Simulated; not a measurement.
This geometry of a periodic cell of 13 atoms, Ba₄H₄Cl₄F (host BaHCl, host structure P4/nmm, interstitial F), cell charge -1 is a first-order saddle point.

Computed with DFT PBE, scalar-relativistic, plane waves, PAW. Settings: cutoff 420 eV, k mesh 2x2x2, fermi-dirac smearing 0.02 eV, no spin polarisation.

```xyz
13
Lattice="-4.3940 -4.3940 0.0000 4.3940 -4.3940 0.0000 0.0000 0.0000 7.2380" Properties=species:S:1:pos:R:3
Ba 2.192 -4.287 1.590
Ba 0.107 -2.201 5.637
H -0.005 -4.398 -0.005
H 2.192 -2.201 -0.005
Cl 2.192 -4.711 4.851
Cl -0.317 -2.201 2.376
Ba -2.202 -4.510 1.590
Ba -0.117 -6.595 5.637
H -0.005 -0.004 -0.005
H -2.202 -2.201 -0.005
Cl -2.202 -4.086 4.851
Cl 0.308 -6.595 2.376
F 2.192 -2.201 3.614
```

Task: Which two structures does it join? (They come from a converged band through this point; their orientation in space is the band's.)

Result: The atom that moves furthest is F13, by 1.24 Å.

Initial state:

```xyz
13
Lattice="-4.3940 -4.3940 0.0000 4.3940 -4.3940 0.0000 0.0000 0.0000 7.2380" Properties=species:S:1:pos:R:3
Ba 2.192 -4.251 1.491
Ba 0.002 -2.203 5.618
H -0.005 -4.400 -0.075
H 2.192 -2.203 -0.161
Cl 2.192 -4.514 4.806
Cl -0.462 -2.204 2.376
Ba -2.202 -4.549 1.490
Ba -0.013 -6.597 5.618
H -0.005 -0.006 -0.075
H -2.202 -2.203 -0.194
Cl -2.202 -4.287 4.806
Cl 0.452 -6.597 2.376
F 2.192 -2.203 2.991
```

Final state:

```xyz
13
Lattice="-4.3940 -4.3940 0.0000 4.3940 -4.3940 0.0000 0.0000 0.0000 7.2380" Properties=species:S:1:pos:R:3
Ba 2.192 -4.387 1.611
Ba 0.146 -2.199 5.732
H -0.005 -4.396 0.069
H 2.192 -2.199 0.143
Cl 2.192 -4.854 4.852
Cl -0.120 -2.199 2.425
Ba -2.202 -4.405 1.611
Ba -0.155 -6.593 5.732
H -0.005 -0.002 0.069
H -2.201 -2.199 0.184
Cl -2.202 -3.939 4.852
Cl 0.111 -6.593 2.425
F 2.193 -2.199 4.231
```

Task: How far does it lie above each of them?

Result: 0.044 eV above the first and 0.044 eV above the second. This is the barrier of this one path; another mechanism may lie lower. Limits of this set-up: charged cell in a uniform background, uncorrected.

Time of the run: 4.5 min on 1 thread of Arm Neoverse V2, with other jobs on the host, peak memory 0.81 GiB.
